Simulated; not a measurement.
# Be2B3: a trial structure relaxed, part 3 of 4

Aim: relax Be2B3 from this start, tetradymite type (R-3m, No. 166), and see where it ends.

DFT PBE, scalar-relativistic, plane waves, PAW. The steps go on from the part before.

## (4) A loose first relaxation (candidate A)

input.yaml reads:

```yaml
crystal:
  lattice:
    - [1.1586687267, 0.6689577013, 7.6038944281]
    - [-1.1586687267, 0.6689577013, 7.6038944281]
    - [0.0, -1.3379154026, 7.6038944281]
  atoms:
    - { symbol: Be, position: [0.4023476713, 0.4023476713, 0.4023476713] }
    - { symbol: Be, position: [0.5976523287, 0.5976523287, 0.5976523287] }
    - { symbol: B, position: [0.0, 0.0, 0.0] }
    - { symbol: B, position: [0.1934768559, 0.1934768559, 0.1934768559] }
    - { symbol: B, position: [0.8065231441, 0.8065231441, 0.8065231441] }
basis:
  ecutwfc: 420
kpoints:
  mp_grid: { grid: [12, 12, 12] }
hamiltonian:
  xc: pbe
scf:
  occupations: { method: gaussian, width: 0.1 }
  lower_state_search: "off"
output:
  forces: true
  stress: true
  eigenvalues: true
relax:
  adjacent_minimum: "off"
  f_tol: 0.04
  max_steps: 70
  cell: { stress_tol: 0.4 }
```

Launch:

```sh
dft run input.yaml --threads 1 --pin off --max-ram 2560MiB --backend cpu --events-out ev --progress --plain --runs-dir out
```

Log:

```text
Warning: RAYON_NUM_THREADS=1 ignored (pool sized by the plan → 1); use --threads N
basis.fft_grid_basis auto: the FFT boxes are laid along the combinations [[1, 0, -1], [0, 1, -1], [0, 0, 1]] of the cell's own vectors, 2.317, 2.317 and 7.721 Å long. The dense box has 16×16×54 points. Along the cell's own vectors, as sized, it would have 54×54×54, 11.39 times as many. Of the 12 symmetry operations that the crystal satisfies within crystal.symmetry.tolerance (time reversal apart; of a slab, those that keep its plane) the dense box along the cell's own vectors carries 12, and the one as laid loses 8 of those. basis.fft_grid_basis: typed keeps the cell's own vectors: state it where this run's energies or levels are differenced outside the engine with another run's, or held beside a run that keeps those vectors.
Engine: dft, x86_64-unknown-linux-gnu
Pseudopotentials: kind: paw
Pseudopotential: Be, paw, valence charge 2, recommended cutoff 420 eV (normal), Be.paw
Pseudopotential: B, paw, valence charge 3, recommended cutoff 420 eV (normal), B.paw
Functional definition: PBE
  parameter kappa = 0.804
  parameter beta = 0.06672455060314922
  exchange = pbe_x(kappa = kappa, mu = beta*pi^2/3)
  correlation = pbe_c(beta = beta)
Crystal: 5 atoms, lattice volume = 35.363 Å³
Basis set: ecut = 420 eV, 673 PW (Γ), FFT grids on a1−a3, a2−a3, a3, exchange–correlation on 32×32×108 points (8 copies of the dense FFT grid, shifted against one another)
Bands: 12, of which v1, the nominal top of the filled ones, is band 7 counted from 1 (6 counted from 0)
Symmetry: 12 space group operations
Space group: R-3m (ITA 166), of the structure as read, at distance tolerance 3.3e-5 Å
k-points: 189 of 1728
Non-local potential: Be, projectors of the file, l = 0: 2, l = 1: 2, l = 2: 1
Non-local potential: B, projectors of the file, l = 0: 2, l = 1: 2, l = 2: 1
PAW form: soft (Blöchl's): semilocal exchange-correlation on the pseudo side does not see the compensation charge
PAW one-centre angular grid: Be, 110 points (default); XC on 64 Gauss nodes
PAW one-centre angular grid: B, 110 points (default); XC on 64 Gauss nodes
Initial density: superposition of atomic densities (neutral atoms: chi_scale 0, normalization atom), corrected by the library's trained network
Initial wavefunctions: pseudopotential atomic-orbital guess
Functional: x = pbe(κ = 0.804, μ = 0.2195149727645171), c = pbe(β = 0.06672455060314922)
SCF iter   1: F=—  HF=-649.940071 eV  |F-HF|=—  |Δ(HF+E_count)|=         —  Δρ=7.71e-3  dr2=2.25e-1  ethr=1.77e-3  ⟨swp⟩=5.4  Hψ=14951  notcnv=0
preconditioner: auto → none  [metal: Δε(μ)=0.021 eV  Ē_g=10.914 eV  σ=0.100 eV  W_gap=0.12  n_scr=4 (ndim 8)  ℏωp=22.5 eV  f_vac=0.000  D(μ)=0.81/eV (n_scr^D=4)  sad-step TF]
SCF iter   2: F=—  HF=-649.934522 eV  |F-HF|=—  |Δ(HF+E_count)|=   5.55e-3  Δρ=6.84e-3  dr2=1.79e-1  ethr=1.73e-3  ⟨swp⟩=1.0  Hψ=3780  notcnv=0
SCF iter   3: F=—  HF=-649.916910 eV  |F-HF|=—  |Δ(HF+E_count)|=   1.76e-2  Δρ=3.15e-3  dr2=3.52e-2  ethr=1.37e-3  ⟨swp⟩=1.0  Hψ=2063  notcnv=0
SCF iter   4: F=—  HF=-649.912526 eV  |F-HF|=—  |Δ(HF+E_count)|=   4.38e-3  Δρ=4.13e-4  dr2=1.41e-4  ethr=2.71e-4  ⟨swp⟩=1.3  Hψ=2621  notcnv=0  defer=6
SCF iter   5: F=—  HF=-649.912505 eV  |F-HF|=—  |Δ(HF+E_count)|=   2.07e-5  Δρ=1.36e-4  dr2=4.45e-6  ethr=1.08e-6  ⟨swp⟩=2.0  Hψ=3529  notcnv=0  defer=48
SCF iter   6: F=—  HF=-649.912513 eV  |F-HF|=—  |Δ(HF+E_count)|=   8.11e-6  Δρ=3.98e-5  dr2=2.84e-7  ethr=3.42e-8  ⟨swp⟩=2.3  Hψ=3070  notcnv=0  defer=110
SCF iter   7: F=-649.912513 eV  HF=-649.912513 eV  |F-HF|=8.39e-10  |Δ(HF+E_count)|=   1.30e-7  Δρ=3.45e-6  dr2=3.04e-9  ethr=7.69e-10  ⟨swp⟩=6.9  Hψ=9566  notcnv=0
SCF 1 converged in 7 iterations: F = -649.912513 eV  dr2 = 3.04e-9
relax step   1: F+E_penalty+E_count = -649.91251333 eV  Δ(F+E_penalty+E_count) = +0.000e0 eV  max|allowed force component| = 4.698e-1 eV/Å  Δτ_max = 0.0000 Å  P = +0.456 GPa  Ω = 35.363 Å³  (7 SCF iters, dr2 threshold 1.00e-7 eV, accepted)
Crystal: 5 atoms, lattice volume = 35.274 Å³
Initial density: handed on by an earlier stage of this run
Initial wavefunctions: those handed on with the density
iter 1 solved again at ethr=8.09e-5 eV; its pass at ethr=3.10e-3 eV (dr2=1.05e-2 eV) is discarded
SCF iter   1: F=—  HF=-649.924106 eV  |F-HF|=—  |Δ(HF+E_count)|=         —  Δρ=2.15e-3  dr2=1.04e-2  ethr=8.09e-5  ⟨swp⟩=1.0  Hψ=15076  notcnv=0
preconditioner: auto → none  [metal: Δε(μ)=0.013 eV  Ē_g=10.953 eV  σ=0.100 eV  W_gap=0.07  n_scr=4 (ndim 8)  ℏωp=22.5 eV  f_vac=0.000  D(μ)=0.75/eV (n_scr^D=4)]
SCF iter   2: F=—  HF=-649.922853 eV  |F-HF|=—  |Δ(HF+E_count)|=   1.25e-3  Δρ=5.49e-4  dr2=1.06e-4  ethr=8.03e-5  ⟨swp⟩=1.2  Hψ=2321  notcnv=0
SCF iter   3: F=—  HF=-649.922842 eV  |F-HF|=—  |Δ(HF+E_count)|=   1.07e-5  Δρ=2.62e-4  dr2=1.34e-5  ethr=8.12e-7  ⟨swp⟩=1.9  Hψ=2659  notcnv=0
SCF iter   4: F=—  HF=-649.922841 eV  |F-HF|=—  |Δ(HF+E_count)|=   9.65e-7  Δρ=7.02e-5  dr2=1.19e-6  ethr=1.03e-7  ⟨swp⟩=1.9  Hψ=3093  notcnv=0
iter 5 did not close the SCF: its close was put off for the readings that it lacked (scf_convergence_deferred on its scf_iter line)
SCF iter   5: F=-649.922841 eV  HF=-649.922841 eV  |F-HF|=1.79e-8  |Δ(HF+E_count)|=   1.16e-7  Δρ=1.35e-5  dr2=4.56e-8  ethr=9.17e-9  ⟨swp⟩=2.3  Hψ=3341  notcnv=0
SCF iter   6: F=-649.922841 eV  HF=-649.922841 eV  |F-HF|=1.80e-10  |Δ(HF+E_count)|=   4.22e-9  Δρ=1.76e-6  dr2=3.77e-10  ethr=3.51e-10  ⟨swp⟩=2.2  Hψ=7091  notcnv=0
SCF 2 converged in 6 iterations: F = -649.922841 eV  dr2 = 3.77e-10
relax step   2: F+E_penalty+E_count = -649.92284093 eV  Δ(F+E_penalty+E_count) = -1.033e-2 eV  max|allowed force component| = 2.109e-1 eV/Å  Δτ_max = 0.0122 Å  P = +0.111 GPa  Ω = 35.274 Å³  energy of the carried Pulay correction = +1.187e-4 eV  (6 SCF iters, dr2 threshold 5.00e-7 eV, accepted)
Crystal: 5 atoms, lattice volume = 35.222 Å³
iter 1 solved again at ethr=4.19e-5 eV; its pass at ethr=3.10e-3 eV (dr2=5.44e-3 eV) is discarded
SCF iter   1: F=—  HF=-649.925455 eV  |F-HF|=—  |Δ(HF+E_count)|=         —  Δρ=1.55e-3  dr2=5.44e-3  ethr=4.19e-5  ⟨swp⟩=1.0  Hψ=14728  notcnv=0
preconditioner: auto → none  [metal: Δε(μ)=0.016 eV  Ē_g=10.955 eV  σ=0.100 eV  W_gap=0.09  n_scr=4 (ndim 8)  ℏωp=22.6 eV  f_vac=0.000  D(μ)=0.79/eV (n_scr^D=4)]
SCF iter   2: F=—  HF=-649.924814 eV  |F-HF|=—  |Δ(HF+E_count)|=   6.41e-4  Δρ=4.01e-4  dr2=6.19e-5  ethr=4.19e-5  ⟨swp⟩=1.2  Hψ=2352  notcnv=0
SCF iter   3: F=—  HF=-649.924802 eV  |F-HF|=—  |Δ(HF+E_count)|=   1.21e-5  Δρ=1.94e-4  dr2=7.35e-6  ethr=4.76e-7  ⟨swp⟩=2.0  Hψ=2787  notcnv=0
SCF iter   4: F=—  HF=-649.924801 eV  |F-HF|=—  |Δ(HF+E_count)|=   4.57e-7  Δρ=4.69e-5  dr2=5.05e-7  ethr=5.65e-8  ⟨swp⟩=1.6  Hψ=2857  notcnv=0
iter 5 did not close the SCF: its close was put off for the readings that it lacked (scf_convergence_deferred on its scf_iter line)
SCF iter   5: F=-649.924801 eV  HF=-649.924801 eV  |F-HF|=3.01e-9  |Δ(HF+E_count)|=   2.91e-9  Δρ=5.95e-6  dr2=8.45e-9  ethr=3.89e-9  ⟨swp⟩=2.1  Hψ=3130  notcnv=0
SCF iter   6: F=-649.924801 eV  HF=-649.924801 eV  |F-HF|=6.59e-11  |Δ(HF+E_count)|=  2.06e-10  Δρ=8.49e-7  dr2=1.91e-10  ethr=6.50e-11  ⟨swp⟩=1.5  Hψ=6936  notcnv=0
SCF 3 converged in 6 iterations: F = -649.924801 eV  dr2 = 1.91e-10
relax step   3: F+E_penalty+E_count = -649.92480149 eV  Δ(F+E_penalty+E_count) = -1.961e-3 eV  max|allowed force component| = 2.193e-2 eV/Å  Δτ_max = 0.0077 Å  P = +0.123 GPa  Ω = 35.222 Å³  energy of the carried Pulay correction = +1.882e-4 eV  (6 SCF iters, dr2 threshold 5.00e-7 eV, accepted)
Crystal: 5 atoms, lattice volume = 35.229 Å³
iter 1 solved again at ethr=1.65e-7 eV; its pass at ethr=3.10e-3 eV (dr2=2.15e-5 eV) is discarded
SCF iter   1: F=—  HF=-649.924864 eV  |F-HF|=—  |Δ(HF+E_count)|=         —  Δρ=1.52e-4  dr2=2.16e-5  ethr=1.65e-7  ⟨swp⟩=1.8  Hψ=15049  notcnv=0
preconditioner: auto → none  [metal: Δε(μ)=0.022 eV  Ē_g=10.958 eV  σ=0.100 eV  W_gap=0.12  n_scr=4 (ndim 8)  ℏωp=22.6 eV  f_vac=0.000  D(μ)=0.78/eV (n_scr^D=4)]
SCF iter   2: F=—  HF=-649.924854 eV  |F-HF|=—  |Δ(HF+E_count)|=   9.11e-6  Δρ=4.05e-5  dr2=6.18e-7  ethr=1.65e-7  ⟨swp⟩=2.2  Hψ=2994  notcnv=0
iter 3 did not close the SCF: its close was put off for the readings that it lacked (scf_convergence_deferred on its scf_iter line)
SCF iter   3: F=-649.924854 eV  HF=-649.924854 eV  |F-HF|=1.68e-8  |Δ(HF+E_count)|=   1.31e-7  Δρ=1.83e-5  dr2=6.89e-8  ethr=4.76e-9  ⟨swp⟩=1.7  Hψ=2816  notcnv=0
iter 4 did not close the SCF: its close was put off for the readings that it lacked (scf_convergence_deferred on its scf_iter line)
SCF iter   4: F=-649.924854 eV  HF=-649.924854 eV  |F-HF|=3.11e-9  |Δ(HF+E_count)|=   9.65e-9  Δρ=6.41e-6  dr2=9.64e-9  ethr=5.30e-10  ⟨swp⟩=1.0  Hψ=2270  notcnv=0
iter 5 did not close the SCF: its close was put off for the readings that it lacked (scf_convergence_deferred on its scf_iter line)
SCF iter   5: F=-649.924854 eV  HF=-649.924854 eV  |F-HF|=8.03e-11  |Δ(HF+E_count)|=   1.75e-9  Δρ=1.18e-6  dr2=3.13e-10  ethr=7.42e-11  ⟨swp⟩=1.8  Hψ=3164  notcnv=0
SCF iter   6: F=-649.924854 eV  HF=-649.924854 eV  |F-HF|=1.82e-12  |Δ(HF+E_count)|=  3.02e-11  Δρ=1.69e-7  dr2=6.99e-12  ethr=2.41e-12  ⟨swp⟩=1.0  Hψ=6060  notcnv=0
SCF 4 converged in 6 iterations: F = -649.924854 eV  dr2 = 6.99e-12
relax step   4: F+E_penalty+E_count = -649.92485428 eV  Δ(F+E_penalty+E_count) = -5.279e-5 eV  max|allowed force component| = 3.539e-3 eV/Å  Δτ_max = 0.0007 Å  P = +0.002 GPa  Ω = 35.229 Å³  energy of the carried Pulay correction = +1.791e-4 eV  (6 SCF iters, dr2 threshold 4.91e-7 eV, accepted)
Initial wavefunctions: pseudopotential atomic-orbital guess (no wavefunctions were taken with the density)
iter 1 solved again at ethr=8.45e-8 eV; its pass at ethr=3.10e-3 eV (dr2=1.10e-5 eV) is discarded
SCF iter   1: F=—  HF=-649.924675 eV  |F-HF|=—  |Δ(HF+E_count)|=         —  Δρ=1.51e-5  dr2=8.55e-9  ethr=8.45e-8  ⟨swp⟩=3.0  Hψ=20303  notcnv=0
preconditioner: auto → none  [metal: Δε(μ)=0.022 eV  Ē_g=10.958 eV  σ=0.100 eV  W_gap=0.12  n_scr=4 (ndim 8)  ℏωp=22.6 eV  f_vac=0.000  D(μ)=0.77/eV (n_scr^D=4)]
SCF iter   2: F=—  HF=-649.924671 eV  |F-HF|=—  |Δ(HF+E_count)|=   3.78e-6  Δρ=7.70e-6  dr2=2.45e-9  ethr=6.57e-11  ⟨swp⟩=2.0  Hψ=3488  notcnv=0
iter 3 did not close the SCF: its close was put off for the readings that it lacked (scf_convergence_deferred on its scf_iter line)
SCF iter   3: F=-649.924671 eV  HF=-649.924671 eV  |F-HF|=8.17e-10  |Δ(HF+E_count)|=   1.34e-8  Δρ=1.30e-6  dr2=1.19e-9  ethr=1.89e-11  ⟨swp⟩=2.1  Hψ=3459  notcnv=0
iter 4 did not close the SCF: its close was put off for the readings that it lacked (scf_convergence_deferred on its scf_iter line)
SCF iter   4: F=-649.924671 eV  HF=-649.924671 eV  |F-HF|=1.77e-11  |Δ(HF+E_count)|=  2.24e-11  Δρ=3.40e-7  dr2=3.82e-11  ethr=9.13e-12  ⟨swp⟩=1.6  Hψ=2757  notcnv=0
iter 5 did not close the SCF: its close was put off for the readings that it lacked (scf_convergence_deferred on its scf_iter line)
SCF iter   5: F=-649.924671 eV  HF=-649.924671 eV  |F-HF|=4.09e-12  |Δ(HF+E_count)|=  4.55e-12  Δρ=1.42e-7  dr2=7.57e-12  ethr=1.00e-12  ⟨swp⟩=1.0  Hψ=2268  notcnv=0
iter 6 did not close the SCF: its close was put off for the readings that it lacked (scf_convergence_deferred on its scf_iter line)
SCF iter   6: F=-649.924671 eV  HF=-649.924671 eV  |F-HF|=0.00e0  |Δ(HF+E_count)|=  9.09e-13  Δρ=2.73e-8  dr2=2.19e-13  ethr=1.00e-12  ⟨swp⟩=1.0  Hψ=2268  notcnv=0
SCF iter   7: F=-649.924671 eV  HF=-649.924671 eV  |F-HF|=1.14e-13  |Δ(HF+E_count)|=  1.14e-13  Δρ=5.22e-9  dr2=1.46e-14  ethr=1.00e-12  ⟨swp⟩=1.0  Hψ=5292  notcnv=0
SCF 5 converged in 7 iterations: F = -649.924671 eV  dr2 = 1.46e-14
relax step   5: F+E_penalty+E_count = -649.92467148 eV  Δ(F+E_penalty+E_count) = +1.828e-4 eV  max|allowed force component| = 3.583e-3 eV/Å  Δτ_max = 0.0000 Å  P = -0.007 GPa  Ω = 35.229 Å³  stress off target by 4.77e-2 GPa  SCF on the basis re-selected at this cell (its energy is not comparable with the rows above)  (7 SCF iters)
basis re-selected at this cell: Δ(F+E_penalty+E_count) = +1.828e-4 eV, ΔP = -0.009 GPa vs the last step (what re-selecting the basis moved, of the pressure what is left beyond the Pulay correction that the steps carried, after the strain that the cell walked since its last selection, with what the two solves' SCF thresholds leave and, on support functions, any second-order correction that the steps lacked; it is no measure of the basis error at this ecutwfc). This SCF's stress stands 4.77e-2 GPa from its target on what of the cell is left free (relax.cell.stress_tol is 4.00e-1 GPa) and its largest allowed force component is 3.58e-3 eV/Å (relax.f_tol is 4.00e-2 eV/Å): within both
SCF converged after 7 iterations
Free energy (F): -649.924671 eV
Harris-Foulkes:  -649.924671 eV  (|F-HF|=1.14e-13)
Internal energy: -649.920797 eV  (E = F + TS)
E sigma→0 (E₀):  -649.922734 eV
Entropy (-TS):   -0.003874 eV (-0.775 meV/atom)
Fermi energy:    9.924244 eV
--- Per-component energies (eV) ---
  E_band       = 51.377556
  E_kinetic    = 181.746631
  E_local      = -46.464646  (includes V_loc(G=0)·N_el)
  E_nonlocal   = 45.958845
  E_hartree    = 17.984007
  E_xc         = -135.339424
  E_vxc        = -155.358153  (∫ρ·V_xc dr)
  E_paw        = -354.507067  (= ΣΔE_a)
  E_vpaw       = -10.473124  (= ΣTr[D̂ρ^β])
  E_aug_tail   = -0.000009  (compensation charges beyond the density's cutoff)
  E_ewald      = -359.299134
  E_smearing   = -0.003874  (= −TS)
  E_closure    = -0.000000  (closes the sum)
  Σ components = -649.924671   (vs F -649.924671, Δ=0.00e0)
--- Forces (eV/Å), atoms counted from 1 ---
  atom   1  Be     0.00000000    -0.00000000     0.00296689
  atom   2  Be     0.00000000     0.00000000    -0.00296689
  atom   3  B     -0.00000000     0.00000000     0.00000000
  atom   4  B      0.00000000     0.00000000     0.00358320
  atom   5  B      0.00000000    -0.00000000    -0.00358320
  max |Σ_I F_I| component: 4.34e-19 eV/Å
--- Stress (GPa, compression-positive) ---
        0.012964      -0.000000      -0.000000
       -0.000000       0.012964      -0.000000
       -0.000000      -0.000000      -0.047659
  P = ⅓ Tr σ = -0.0072 GPa (-0.072 kbar)
--- Band table (eV; the first three rows and the last of 189) ---
  k-point 0: bands = ["-5.7361", "-3.2145", "-1.2611", "3.4573", "3.6419", "15.5847", "16.2025", "18.1752", "18.1752", "20.2877", "20.2877", "21.4962"]
  k-point 1: bands = ["-5.5282", "-3.0095", "-1.0555", "3.5599", "3.9506", "15.5048", "15.9657", "17.4945", "17.5179", "19.4547", "19.8051", "21.1056"]
  k-point 2: bands = ["-4.9048", "-2.3954", "-0.4415", "4.0163", "4.7072", "13.8500", "15.2928", "16.2325", "16.5533", "18.2558", "18.6751", "19.7577"]
  k-point 188: bands = ["-5.7088", "-3.4662", "-0.3126", "1.1616", "5.7646", "12.6536", "18.1760", "18.1760", "20.2921", "20.2921", "20.6923", "21.4755"]
--- Relaxed structure (4 steps of the walk, 4 accepted, 1 SCFs on fresh bases) ---
  F+E_penalty+E_count = -649.92467148 eV   max|allowed force component| = 3.583e-3 eV/Å   (the final SCF, on the basis selected at the relaxed cell)
  cell:  # Å, volume = 35.2290 Å³
    - [1.1548660731430664, 0.6667622382071149, 7.625122254200225]
    - [-1.1548660731430664, 0.6667622382071149, 7.625122254200225]
    - [-6.412815962673426e-33, -1.3335244764142298, 7.625122254200225]
  atoms:
    - { symbol: Be, position: [0.401557934742427, 0.401557934742427, 0.401557934742427] }
    - { symbol: Be, position: [0.5984420652575728, 0.5984420652575728, 0.5984420652575728] }
    - { symbol: B, position: [-6.273745123692128e-20, -6.273745123692148e-20, -6.273745123692134e-20] }
    - { symbol: B, position: [0.1942564001761326, 0.1942564001761326, 0.1942564001761326] }
    - { symbol: B, position: [0.8057435998238677, 0.8057435998238677, 0.8057435998238677] }
```

It took 13 s on 1 thread of Intel Xeon 6975P-C (Granite Rapids), shared host; peak memory 0.41 GiB.

Step by step:

| step | energy from step 1 (eV/cell) | largest force component (eV/Å) | pressure (GPa) | volume (Å³) |
| --- | --- | --- | --- | --- |
| 1 | 0.0000 | 0.4698 | 0.46 | 35.36 |
| 2 | -0.0103 | 0.2109 | 0.11 | 35.27 |
| 3 | -0.0123 | 0.0219 | 0.12 | 35.22 |
| 4 | -0.0123 | 0.0035 | 0.00 | 35.23 |
| 5 | -0.0122 | 0.0036 | -0.01 | 35.23 |

Step 1 is the start. Step 5 repeats the geometry before it on a plane-wave basis chosen anew for that cell, so its energy need not be comparable with the rows above.

Lengths and angles in the start's conventional setting:

|  | before | after | change |
| --- | --- | --- | --- |
| a (Å) | 2.317 | 2.310 | -0.3 % |
| b (Å) | 2.317 | 2.310 | -0.3 % |
| c (Å) | 22.812 | 22.875 | +0.3 % |
| volume (Å³/atom) | 7.07 | 7.05 | -0.4 % |
| shortest distance (Å) | 1.813 | 1.836 | +1.3 % |
| space group (0.01 Å) | R-3m | R-3m | same |

Forces and stress were held to the start's 12 operations: a distortion of lower symmetry was not tested.

(Part 3 of 4 ends here.)
